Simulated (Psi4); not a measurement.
# C2H3Te (SMILES C=C[Te]) at 4 levels

We compute a comparison of 4 runs (UPBE/3-21G, UM06-2X/def2-TZVP, UPBE0/def2-TZVPD, UMP2/3-21G) of C2H3Te. 

The calculation is run with Psi4 1.11.

1 further run of the same task is left out (set aside as unsound or not needed).

### 1 The structure to begin with

C2H3Te has 6 atoms, charge 0, and is taken as a doublet. As SMILES, `C=C[Te]`. Geometry: relaxed at PBE0-D4/def2-TZVP.

Bond lengths: C1–C2 1.335 Å, C2–Te3 2.072 Å, C1–H4 1.084 Å, C1–H5 1.087 Å, C2–H6 1.085 Å. Angles: C1–C2–Te3 122.8°, C1–C2–H6 120.3°, Te3–C2–H6 116.9°, C2–C1–H4 121.8°, C2–C1–H5 120.9°, H4–C1–H5 117.3°.

### 2 The energy at UPBE/3-21G (run 1)

calc.py reads:

```python
import psi4

psi4.set_memory('1600 MB')
psi4.set_num_threads(1)
psi4.set_output_file('psi4.out', False)

molecule = psi4.geometry("""
0 2
C     -0.79595264     0.29045091    -1.18088986
C      0.53894989     0.16686282     0.95657936
Te     2.34307142    -3.09990673     2.14200456
H     -1.00533430    -1.33036719    -2.41695971
H     -1.72021769     2.03504606    -1.74913050
H      0.71941874     1.81697167     2.16090182
units au
symmetry c1
""")

psi4.set_options({
    'basis': '3-21G',
    'reference': 'uks',
    'puream': True,
    'e_convergence': 1e-09,
    'd_convergence': 1e-08,
    'scf_type': 'pk',
    'dft_radial_points': 99,
    'dft_spherical_points': 590,
    'maxiter': 200,
})

e = psi4.energy('pbe')
print('E =', round(e, 9))
for k, v in sorted(psi4.core.scalar_variables().items()):
    print(f'{k:45s} {v:18.10f}')
```

Started as:

```sh
python calc.py
```

psi4.out:

```text
[...]
  Running in c1 symmetry.
[...]
  Nuclear repulsion =  188.375726690146365
[...]
  Multiplicity = 2
[...]
  Nalpha       = 34
  Nbeta        = 33
[...]
    Number of basis functions: 55
[...]
   @UKS iter   1: -6661.93771283033766   -1.82759e+00   1.20839e-02 DIIS/ADIIS
[...]
   @UKS iter  14: -6662.20163467981638   -5.45697e-12   9.20745e-09 DIIS
[...]
   @S^2 Observed:                7.546996216E-01
[...]
    Orbital Energies [Eh]
    ---------------------
    Alpha Occupied:
       1A   -1110.131504     2A   -166.342532     3A   -155.530826
       4A   -155.530814     5A   -155.528311     6A    -33.071929
       7A    -28.472886     8A    -28.472215     9A    -28.466391
      10A    -20.729598    11A    -20.728534    12A    -20.724620
      13A    -20.724591    14A    -20.723399    15A     -9.873861
      16A     -9.863274    17A     -5.584118    18A     -4.017377
      19A     -4.015392    20A     -3.999773    21A     -1.610033
      22A     -1.608659    23A     -1.595771    24A     -1.594406
      25A     -1.590775    26A     -0.721648    27A     -0.565669
      28A     -0.493209    29A     -0.425642    30A     -0.376005
      31A     -0.289866    32A     -0.286581    33A     -0.204984
      34A     -0.180817
[...]
  @UKS Final Energy: -6662.20163467981638
   => Energetics <=
    Nuclear Repulsion Energy =            188.3757266901463652
    One-Electron Energy =               -9546.3643274271817063
    Two-Electron Energy =                2878.3569382489095005
    DFT Exchange-Correlation Energy =    -182.5699721916904537
    Empirical Dispersion Energy =           0.0000000000000000
    VV10 Nonlocal Energy =                  0.0000000000000000
    Total Energy =                      -6662.2016346798163795
[...]
 Multipole Moments:
 ------------------------------------------------------------------------------------
     Multipole            Electronic (a.u.)      Nuclear  (a.u.)        Total (a.u.)
 ------------------------------------------------------------------------------------
 L = 1.  Multiply by 2.5417464519 to convert [e a0] to [Debye]
 Dipole X            :          9.1184103           -9.4811758           -0.3627655
 Dipole Y            :        -12.0806445           12.5710439            0.4903993
 Dipole Z            :          8.4259119           -8.7557781           -0.3298661
 Magnitude           :                                                    0.6934710
[...]
```

The script printed:

```text
E = -6662.20163468
CURRENT ENERGY                                  -6662.2016346798
CURRENT REFERENCE ENERGY                        -6662.2016346798
DD SOLVATION ENERGY                                 0.0000000000
DFT FUNCTIONAL TOTAL ENERGY                     -6662.2016346798
DFT TOTAL ENERGY                                -6662.2016346798
DFT VV10 ENERGY                                     0.0000000000
DFT XC ENERGY                                    -182.5699721917
GRID ELECTRONS ALPHA                               34.0000001515
GRID ELECTRONS BETA                                33.0000001488
GRID ELECTRONS TOTAL                               67.0000003003
NUCLEAR REPULSION ENERGY                          188.3757266901
ONE-ELECTRON ENERGY                             -9546.3643274272
PCM POLARIZATION ENERGY                             0.0000000000
PE ENERGY                                           0.0000000000
SCF ITERATION ENERGY                            -6662.2016346798
SCF ITERATIONS                                     14.0000000000
SCF TOTAL ENERGY                                -6662.2016346798
TWO-ELECTRON ENERGY                              2878.3569382489
XC GRID RADIAL POINTS                              99.0000000000
XC GRID SPHERICAL POINTS                          590.0000000000
XC GRID TOTAL POINTS                           329613.0000000000
```

Wall time 11 s (1 thread of INTEL XEON PLATINUM 8581C at 2.10GHz (Emerald Rapids), shared host); peak memory 0.59 GiB.

### 3 A single-point energy at UM06-2X/def2-TZVP (core potential) (run 2)

job.in reads:

```
memory 1600 MB

molecule mol {
  0 2
  C     -0.79595264     0.29045091    -1.18088986
  C      0.53894989     0.16686282     0.95657936
  Te     2.34307142    -3.09990673     2.14200456
  H     -1.00533430    -1.33036719    -2.41695971
  H     -1.72021769     2.03504606    -1.74913050
  H      0.71941874     1.81697167     2.16090182
  units bohr
  symmetry c1
  no_reorient
  no_com
}

set {
  basis def2-TZVP
  reference uks
  puream true
  e_convergence 1e-09
  d_convergence 1e-08
  scf_type pk
  dft_radial_points 99
  dft_spherical_points 590
  maxiter 200
}

E, wfn = energy("m06-2x", return_wfn=True)
oeprop(wfn, "LOWDIN_CHARGES", "DIPOLE", "MULLIKEN_CHARGES")
```

Started as:

```sh
psi4 -n 1 job.in job.out
```

job.out, shortened:

```text
[...]
    !!!  WARNING: ECP capability is in beta. Please check occupations closely.  !!!
[...]
  Running in c1 symmetry.
[...]
  Nuclear repulsion =  102.143339201532669
[...]
  Multiplicity = 2
[...]
  Nalpha       = 20
  Nbeta        = 19
[...]
    Number of basis functions: 130
[...]
   @UKS iter   1:  -345.53907704626772   -2.00583e+00   6.78710e-03 DIIS/ADIIS
[...]
   @UKS iter  21:  -345.90463385436664   -1.21929e-10   4.43740e-09 DIIS
[...]
   @S^2 Observed:                7.634153668E-01
[...]
  @UKS Final Energy:  -345.90463385436664
   => Energetics <=
    Nuclear Repulsion Energy =            102.1433392015326689
    One-Electron Energy =                -774.1988165035363636
    Two-Electron Energy =                 341.9212354860448499
    DFT Exchange-Correlation Energy =     -15.7703920384077403
    Empirical Dispersion Energy =           0.0000000000000000
    VV10 Nonlocal Energy =                  0.0000000000000000
    Total Energy =                       -345.9046338543666366
[...]
 Multipole Moments:
 ------------------------------------------------------------------------------------
     Multipole            Electronic (a.u.)      Nuclear  (a.u.)        Total (a.u.)
 ------------------------------------------------------------------------------------
 L = 1.  Multiply by 2.5417464519 to convert [e a0] to [Debye]
 Dipole X            :        -52.9489315           52.6855643           -0.2633672
 Dipole Y            :         69.4798670          -69.1322286            0.3476384
 Dipole Z            :        -48.3011389           48.0570581           -0.2440809
 Magnitude           :                                                    0.4997902
[...]
  Mulliken Charges: (a.u.)
   Center  Symbol    Alpha    Beta     Spin     Total
       1     C     3.21008  3.02399  0.18609 -0.23407
       2     C     3.05528  3.19343 -0.13816 -0.24871
       3    TE    12.46825 11.49940  0.96885  0.03234
       4     H     0.41856  0.42721 -0.00864  0.15423
       5     H     0.42480  0.43555 -0.01075  0.13965
       6     H     0.42303  0.42042  0.00261  0.15655
   Total alpha = 20.00000, Total beta = 19.00000, Total charge = -0.00000
  Lowdin Charges: (a.u.)
   Center  Symbol    Alpha    Beta     Spin     Total
[...]
```

Wall time 89 s (1 thread of INTEL XEON PLATINUM 8581C at 2.10GHz (Emerald Rapids), shared host); peak memory 0.91 GiB.

Run 3 isn't shown in full; the table further down has it.

### 4 The energy at UMP2/3-21G (run 4)

job.json reads:

```json
{
 "schema_name": "qcschema_input",
 "schema_version": 1,
 "molecule": {
  "schema_name": "qcschema_molecule",
  "schema_version": 2,
  "symbols": ["C", "C", "Te", "H", "H", "H"],
  "geometry": [-0.79595264, 0.29045091, -1.18088986, 0.53894989, 0.16686282, 0.95657936, 2.34307142, -3.09990673, 2.14200456, -1.0053343, -1.33036719, -2.41695971, -1.72021769, 2.03504606, -1.7491305, 0.71941874, 1.81697167, 2.16090182],
  "molecular_charge": 0,
  "molecular_multiplicity": 2,
  "fix_symmetry": "c1",
  "fix_com": true,
  "fix_orientation": true
 },
 "driver": "energy",
 "model": {
  "method": "mp2",
  "basis": "3-21G"
 },
 "keywords": {
  "reference": "uhf",
  "puream": true,
  "e_convergence": 1e-09,
  "d_convergence": 1e-08,
  "scf_type": "pk",
  "num_frozen_docc": 20,
  "mp2_type": "conv",
  "maxiter": 200
 }
}
```

Started as:

```sh
psi4 --qcschema job.json -n 1 --memory 1600MB
```

stdout:

```text
[...]
  Running in c1 symmetry.
[...]
  Nuclear repulsion =  188.375726690146365
[...]
  Multiplicity = 2
[...]
  Nalpha       = 34
  Nbeta        = 33
[...]
    Number of basis functions: 55
[...]
   @UHF iter   1: -6659.58115133233696   -2.64369e+00   7.66195e-03 DIIS/ADIIS
[...]
   @UHF iter  17: -6659.72964242124999   -9.09495e-12   5.98025e-09 DIIS
[...]
   @S^2 Observed:                9.331862120E-01
[...]
    Orbital Energies [Eh]
    ---------------------
    Alpha Occupied:
       1A   -1124.002826     2A   -171.890487     3A   -160.443358
       4A   -160.441654     5A   -160.440653     6A    -35.641871
       7A    -30.712172     8A    -30.708923     9A    -30.705291
      10A    -22.383070    11A    -22.382658    12A    -22.379221
      13A    -22.378269    14A    -22.377485    15A    -11.199882
      16A    -11.199219    17A     -6.652315    18A     -4.878743
      19A     -4.871158    20A     -4.860191    21A     -2.062795
      22A     -2.061486    23A     -2.049824    24A     -2.045951
      25A     -2.043650    26A     -1.061232    27A     -0.830551
      28A     -0.729293    29A     -0.639835    30A     -0.573730
      31A     -0.439004    32A     -0.426456    33A     -0.344633
      34A     -0.315311
[...]
  @UHF Final Energy: -6659.72964242124999
   => Energetics <=
    Nuclear Repulsion Energy =            188.3757266901463652
    One-Electron Energy =               -9544.4223859566009196
    Two-Electron Energy =                2696.3170168452043072
    Total Energy =                      -6659.7296424212499915
  UHF NO Occupations:
  HONO-2 :   32  A 1.9963517
  HONO-1 :   33  A 1.9105779
[...]
 Multipole Moments:
 ------------------------------------------------------------------------------------
     Multipole            Electronic (a.u.)      Nuclear  (a.u.)        Total (a.u.)
 ------------------------------------------------------------------------------------
 L = 1.  Multiply by 2.5417464519 to convert [e a0] to [Debye]
 Dipole X            :       -118.5997972          118.2915641           -0.3082331
 Dipole Y            :        156.3409196         -155.9296170            0.4113025
 Dipole Z            :       -108.3164301          108.0331857           -0.2832443
 Magnitude           :                                                    0.5868601
[...]
	SCS-MP2 Total Energy (a.u.)        : -6659.92527597072331
	SOS-MP2 Total Energy (a.u.)        : -6659.91042125949843
	SCSN-MP2 Total Energy (a.u.)       : -6659.80807529651611
[...]
	SOS-PI-MP2 Total Energy (a.u.)     : -6659.94055106587348
[...]
	MP2 Total Energy (a.u.)            : -6659.92485558679800
[...]
```

The result, in JSON:

```text
{
 "driver": "energy",
 "model": {
  "method": "mp2",
  "basis": "3-21G"
 },
 "success": true,
 "return_result": -6659.924855586798,
 "properties": {
  "calcinfo_nbasis": 55,
  "calcinfo_nmo": 55,
  "calcinfo_nalpha": 34,
  "calcinfo_nbeta": 33,
  "calcinfo_natom": 6,
  "nuclear_repulsion_energy": 188.37572669014637,
  "return_energy": -6659.924855586798,
  "scf_one_electron_energy": -9544.422385956601,
  "scf_two_electron_energy": 2696.3170168452043,
  "scf_dipole_moment": [-0.3082331248619141, 0.41130251800097994, -0.28324433386904957],
  "scf_total_energy": -6659.72964242125,
  "scf_iterations": 17,
  "mp2_same_spin_correlation_energy": -0.04456413367391136,
  "mp2_opposite_spin_correlation_energy": -0.1506490318737315,
  "mp2_singles_energy": 0.0,
  "mp2_doubles_energy": -0.19521316554764284,
  "mp2_correlation_energy": -0.1952131655480116,
  "mp2_total_energy": -6659.924855586798
 }
}
```

Run time: 2.1 s. Hardware: 1 thread of INTEL XEON PLATINUM 8581C at 2.10GHz (Emerald Rapids), shared host; peak memory 0.23 GiB.

### 5 The series

```
run                                               level  core potential      task   energy (Eh)  dipole moment (D)  HOMO energy (eV)  LUMO energy (eV)  wall time
  1                                          UPBE/3-21G            none    energy  -6662.201635               1.76             -4.64             -4.53       11 s
  2                  UM06-2X/def2-TZVP (core potential)            def2    energy   -345.904634               1.27             -6.99             -2.70       89 s
  3  UPBE0/def2-TZVPD (density fitting, core potential)            def2  gradient   -345.930954               1.49             -5.99             -3.80       27 s
  4                                          UMP2/3-21G            none    energy  -6659.924856                  –             -7.91              0.05      2.1 s
```

### 6 What came out

```
                                                         quantity           value
                                              run 4: total energy  -6659.92486 Eh
run 4: HOMO energy (Hartree–Fock orbitals) (highest over α and β)        -7.91 eV
 run 4: LUMO energy (Hartree–Fock orbitals) (lowest over α and β)         0.05 eV
              run 4: correlation energy (20 core orbitals frozen)      -195.2 mEh
                         run 4: ⟨S²⟩ of the reference determinant           0.933
```

**Reading.** Over runs 1, 2, 3 the dipole moment (its size) runs from 1.27 D (UM06-2X/def2-TZVP) to 1.76 D (UPBE/3-21G). The two ends differ in method and basis and core potential. Totals of different functionals can't be ranked against each other. Some runs of one species differ in core potentials or relativity; totals across that change don't compare. In runs 1, 4 relativity is left out where basis or elements ask for it. Spin contamination of the reference: run 4 ⟨S²⟩ = 0.93. All runs together took 2.2 min, the longest 89 s.
